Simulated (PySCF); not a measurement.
# HF/ma-def2-SVP (core potential) run of NbHCl2O2 (SMILES [O]=[Nb]([OH])([Cl])[Cl])

What is the vertical ionisation energy of NbHCl2O2 at HF/ma-def2-SVP (core potential)? 

The calculation is run with PySCF 2.14.0.

### 1 The molecule

The species is NbHCl2O2 (6 atoms), meant as a singlet with charge 0. SMILES: `[O]=[Nb]([OH])([Cl])[Cl]`. The shape is that of a PBE0-D4/def2-TZVP optimisation. This is one conformer, not always the lowest.

Bond lengths: O1–Nb2 1.682 Å, Nb2–O3 1.871 Å, Nb2–Cl4 2.291 Å, Nb2–Cl5 2.291 Å, O3–H6 0.960 Å. Angles: O1–Nb2–O3 107.5°, O1–Nb2–Cl4 108.3°, O1–Nb2–Cl5 108.3°, O3–Nb2–Cl4 110.4°, O3–Nb2–Cl5 110.4°, Cl4–Nb2–Cl5 111.8°, Nb2–O3–H6 129.9°.

### 2 The energy at HF/ma-def2-SVP (core potential)

run.py

```python
# [O]=[Nb]([OH])([Cl])[Cl]
from pyscf import gto, scf

mol = gto.M(
    atom='''
O     -2.671506    -0.121887     2.017094
Nb    -0.577689     0.213917    -0.350166
O      2.571728    -0.844141     0.860959
Cl    -1.841349    -2.286380    -3.650006
Cl    -0.438227     4.395125    -1.461514
H      3.036412    -1.477388     2.496517
''',
    verbose=3,
    max_memory=1860,
    unit='bohr',
    charge=0,
    basis='ma-def2-svp',
    spin=0,
    ecp={'Nb': 'def2-svp'},
)

hf = scf.RHF(mol)
hf.conv_tol = 1e-10
hf.kernel()
if not hf.converged:
    hf = hf.newton().run(hf.mo_coeff, hf.mo_occ)

e_final = hf.e_tot
print('E = %.10f Eh' % e_final)
```

Command:

```console
$ OMP_NUM_THREADS=1 python run.py
```

Standard output:

```text
converged SCF energy = -1125.4391696374
E = -1125.4391696374 Eh
```

Run time: 3.6 s. Hardware: 1 thread of Arm Neoverse V1, shared host; peak memory 0.24 GiB.

### 3 The doublet cation

job.py

```python
from pyscf import gto, scf

mol = gto.Mole()
mol.atom = '''
O   -1.413700  -0.064500   1.067400
Nb  -0.305700   0.113200  -0.185300
O    1.360900  -0.446700   0.455600
Cl  -0.974400  -1.209900  -1.931500
Cl  -0.231900   2.325800  -0.773400
H    1.606800  -0.781800   1.321100
'''
mol.charge = 1
mol.ecp = {'Nb': 'def2-svp'}
mol.spin = 1
mol.max_memory = 1860
mol.verbose = 3
mol.basis = 'ma-def2-svp'
mol.build()

mf = scf.UHF(mol)
mf.conv_tol = 1e-10
mf.kernel()
if not mf.converged:
    mf = mf.newton().run(mf.mo_coeff, mf.mo_occ)

etot = mf.e_tot
print('E = %.10f Eh' % etot)
```

Command:

```console
$ OMP_NUM_THREADS=1 python job.py
```

Standard output:

```text
SCF not converged.
SCF energy = -1125.00722911909 after 50 cycles  <S^2> = 0.9547621  2S+1 = 2.1952331
converged SCF energy = -1125.02935379847  <S^2> = 1.0521229  2S+1 = 2.282212
E = -1125.0293537985 Eh
```

It took 31 s on 1 thread of Arm Neoverse V1, shared host; peak memory 0.26 GiB.

### 4 What came out

Level: HF/ma-def2-SVP (core potential).

| quantity | value |
| --- | --- |
| singlet NbHCl2O2: total energy | -1125.43917 Eh |
| singlet NbHCl2O2: dipole moment | 2.41 D |
| singlet NbHCl2O2: HOMO energy | -12.96 eV |
| singlet NbHCl2O2: LUMO energy | 0.33 eV |
| singlet NbHCl2O2: HOMO–LUMO gap | 13.30 eV |
| doublet cation: total energy | -1125.02935 Eh |
| doublet cation: HOMO energy (highest over α and β) | -17.55 eV |
| doublet cation: LUMO energy (lowest over α and β) | -9.49 eV |
| doublet cation: ⟨S²⟩ | 1.052 |
| vertical ionisation energy (to the doublet cation) | 11.152 eV |

**Reading.** Removing an electron at fixed nuclei costs 11.15 eV (257 kcal/mol). The negative HOMO energy of the first species, 12.96 eV, lies 1.81 eV above that difference. Mulliken charges (singlet NbHCl2O2) run from -0.98 on O3 to +1.45 on Nb2. ⟨S²⟩ (doublet cation) is 1.05 where a pure doublet has 0.75: the reference is spin-contaminated. Mulliken charges (doublet cation) run from -0.91 on O3 to +1.31 on Nb2; they depend strongly on the basis.
